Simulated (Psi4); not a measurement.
# GaH3F− (SMILES [H][Ga-]([H])([H])[F]) at B2PLYP/pcseg-1 (density fitting, density fitting for correlation, sweep point 6)

Aim: the vertical electron affinity of GaH3F− at B2PLYP/pcseg-1 (density fitting, density fitting for correlation, sweep point 6), from 2 runs. 

Program for the calculation: Psi4 1.11.

4 further runs of the same task are left out: 4 for a known fault of the program.

**1. The structure to begin with**

GaH3F− has 5 atoms, charge -1, and is taken as a singlet. As SMILES, `[H][Ga-]([H])([H])[F]`. The shape comes from GFN2-xTB, which is rough for such elements, and wasn't checked as a minimum.

Bond lengths: Ga1–F2 1.780 Å, Ga1–H3 1.555 Å, Ga1–H4 1.553 Å, Ga1–H5 1.555 Å. Angles: F2–Ga1–H3 106.3°, F2–Ga1–H4 106.5°, F2–Ga1–H5 106.5°, H3–Ga1–H4 112.2°, H3–Ga1–H5 112.4°, H4–Ga1–H5 112.4°.

**2. The energy at B2PLYP/pcseg-1 (density fitting, density fitting for correlation, sweep point 6)**

Contents of job.inp:

```
memory 1600 mb

molecule {
  -1 1
  Ga    -0.001630     0.000950    -0.092090
  F      0.012090    -0.018880     1.687450
  H      1.487040     0.011700    -0.540050
  H     -0.751680     1.294240    -0.514180
  H     -0.745820    -1.288010    -0.541120
  symmetry c1
}

set {
  basis pcseg-1
  puream true
  scf_type df
  dft_radial_points 99
  dft_spherical_points 590
  num_frozen_docc 10
}

e_tot = energy('b2plyp')
print_variables()
```

Launch:

```
psi4 -n 1 job.inp job.out
```

job.out:

```text
[...]
  Running in c1 symmetry.
[...]
  Nuclear repulsion =  120.580453360537604
[...]
  Multiplicity = 1
[...]
  Nalpha       = 22
  Nbeta        = 22
[...]
    Number of basis functions: 56
[...]
   @DF-RKS iter   1: -2024.87341491332904   -3.40373e+00   2.00349e-02 DIIS/ADIIS
[...]
   @DF-RKS iter   8: -2025.72227990062902   -9.92645e-09   2.16387e-07 DIIS
[...]
    Orbital Energies [Eh]
    ---------------------
    Doubly Occupied:
       1A   -374.820093     2A    -46.537135     3A    -41.141190
       4A    -41.141142     5A    -41.141139     6A    -25.041585
       7A     -5.612181     8A     -3.837476     9A     -3.836171
      10A     -3.836164    11A     -1.049132    12A     -0.752105
      13A     -0.752082    14A     -0.748679    15A     -0.746382
      16A     -0.746369    17A     -0.329266    18A     -0.239597
      19A     -0.239586    20A     -0.218772    21A     -0.124173
      22A     -0.123937
[...]
  @DF-RKS Final Energy: -2025.72227990062902
   => Energetics <=
    Nuclear Repulsion Energy =            120.5804533605376037
    One-Electron Energy =               -3077.2970515396491464
    Two-Electron Energy =                 972.3977897625202331
    DFT Exchange-Correlation Energy =     -41.4034714840379223
    Empirical Dispersion Energy =           0.0000000000000000
    VV10 Nonlocal Energy =                  0.0000000000000000
    Total Energy =                      -2025.7222799006290188
[...]
 Multipole Moments:
 ------------------------------------------------------------------------------------
     Multipole            Electronic (a.u.)      Nuclear  (a.u.)        Total (a.u.)
 ------------------------------------------------------------------------------------
 L = 1.  Multiply by 2.5417464519 to convert [e a0] to [Debye]
 Dipole X            :         -0.0002156           -0.0050553           -0.0052709
 Dipole Y            :         -0.0121107            0.0142607            0.0021500
 Dipole Z            :          1.0941595           -1.2459248           -0.1517653
 Magnitude           :                                                    0.1518721
[...]
```

Run time: 16 s. Hardware: 1 thread of AMD EPYC, shared host; peak memory 0.63 GiB.

**3. Doublet [GaH3F]2−, same level**

Contents of job.in:

```
memory 1600 mb

molecule m {
  -2 2
  Ga    -0.001630     0.000950    -0.092090
  F      0.012090    -0.018880     1.687450
  H      1.487040     0.011700    -0.540050
  H     -0.751680     1.294240    -0.514180
  H     -0.745820    -1.288010    -0.541120
  symmetry c1
}

set basis pcseg-1
set reference uks
set puream true
set scf_type df
set dft_radial_points 99
set dft_spherical_points 590
set num_frozen_docc 10
set maxiter 150

energy("b2plyp")
```

Launch:

```
psi4 job.in job.out -n 1
```

job.out:

```text
[...]
  Running in c1 symmetry.
[...]
  Nuclear repulsion =  120.580453360537604
[...]
  Multiplicity = 2
[...]
  Nalpha       = 23
  Nbeta        = 22
[...]
    Number of basis functions: 56
[...]
   @DF-UKS iter   1: -2024.17036141815288   -2.70067e+00   2.26803e-02 DIIS/ADIIS
[...]
   @DF-UKS iter  10: -2025.42474820298276   -2.28908e-08   3.40801e-07 DIIS
[...]
   @S^2 Observed:                7.523237319E-01
[...]
    Orbital Energies [Eh]
    ---------------------
    Alpha Occupied:
       1A   -374.602981     2A    -46.318688     3A    -40.923059
       4A    -40.923055     5A    -40.922751     6A    -24.831370
       7A     -5.393595     8A     -3.618479     9A     -3.618470
      10A     -3.617704    11A     -0.842946    12A     -0.533817
      13A     -0.533785    14A     -0.531120    15A     -0.527817
      16A     -0.527811    17A     -0.121487    18A     -0.032729
      19A     -0.032718    20A     -0.015290    21A      0.081167
      22A      0.081364    23A      0.336459
    Alpha Virtual:
      24A      0.478237    25A      0.478459    26A      0.541338
[...]
  @DF-UKS Final Energy: -2025.42474820298276
   => Energetics <=
    Nuclear Repulsion Energy =            120.5804533605376037
    One-Electron Energy =               -3086.4412987195946698
    Two-Electron Energy =                 981.9218935004321338
    DFT Exchange-Correlation Energy =     -41.4857963443579720
    Empirical Dispersion Energy =           0.0000000000000000
    VV10 Nonlocal Energy =                  0.0000000000000000
    Total Energy =                      -2025.4247482029827552
[...]
 Multipole Moments:
 ------------------------------------------------------------------------------------
     Multipole            Electronic (a.u.)      Nuclear  (a.u.)        Total (a.u.)
 ------------------------------------------------------------------------------------
 L = 1.  Multiply by 2.5417464519 to convert [e a0] to [Debye]
 Dipole X            :          0.0109210           -0.0050553            0.0058656
 Dipole Y            :         -0.0263243            0.0142607           -0.0120636
 Dipole Z            :          2.3706835           -1.2459248            1.1247587
 Magnitude           :                                                    1.1248387
[...]
```

Wall time 29 s (1 thread of AMD EPYC, shared host); peak memory 0.63 GiB.

**4. What came out**

Level: B2PLYP/pcseg-1 (density fitting, density fitting for correlation, sweep point 6), 10 core orbitals frozen.

| quantity | value |
| --- | --- |
| singlet GaH3F−: total energy | -2025.81906 Eh |
| singlet GaH3F−: HOMO energy (SCF part's orbitals) | -3.37 eV |
| singlet GaH3F−: LUMO energy (SCF part's orbitals) | 7.08 eV |
| singlet GaH3F−: HOMO–LUMO gap (to an unbound level, set by the basis) | 10.46 eV |
| doublet [GaH3F]2−: total energy | -2025.52593 Eh |
| doublet [GaH3F]2−: HOMO energy (SCF part's orbitals) (highest over α and β) | 9.16 eV |
| doublet [GaH3F]2−: LUMO energy (SCF part's orbitals) (lowest over α and β) | 12.71 eV |
| doublet [GaH3F]2−: ⟨S²⟩ | 0.752 |
| vertical electron affinity (to the doublet dianion) | -7.976 eV |

In words: The dianion lies 7.98 eV (770 kJ/mol) above the anion: the electron isn't bound at this level, and such a value depends on the basis. Without diffuse functions anions come out too high. The HOMO (doublet [GaH3F]2−) lies at positive energy, 9.16 eV; only total energies tell whether the electron is bound.
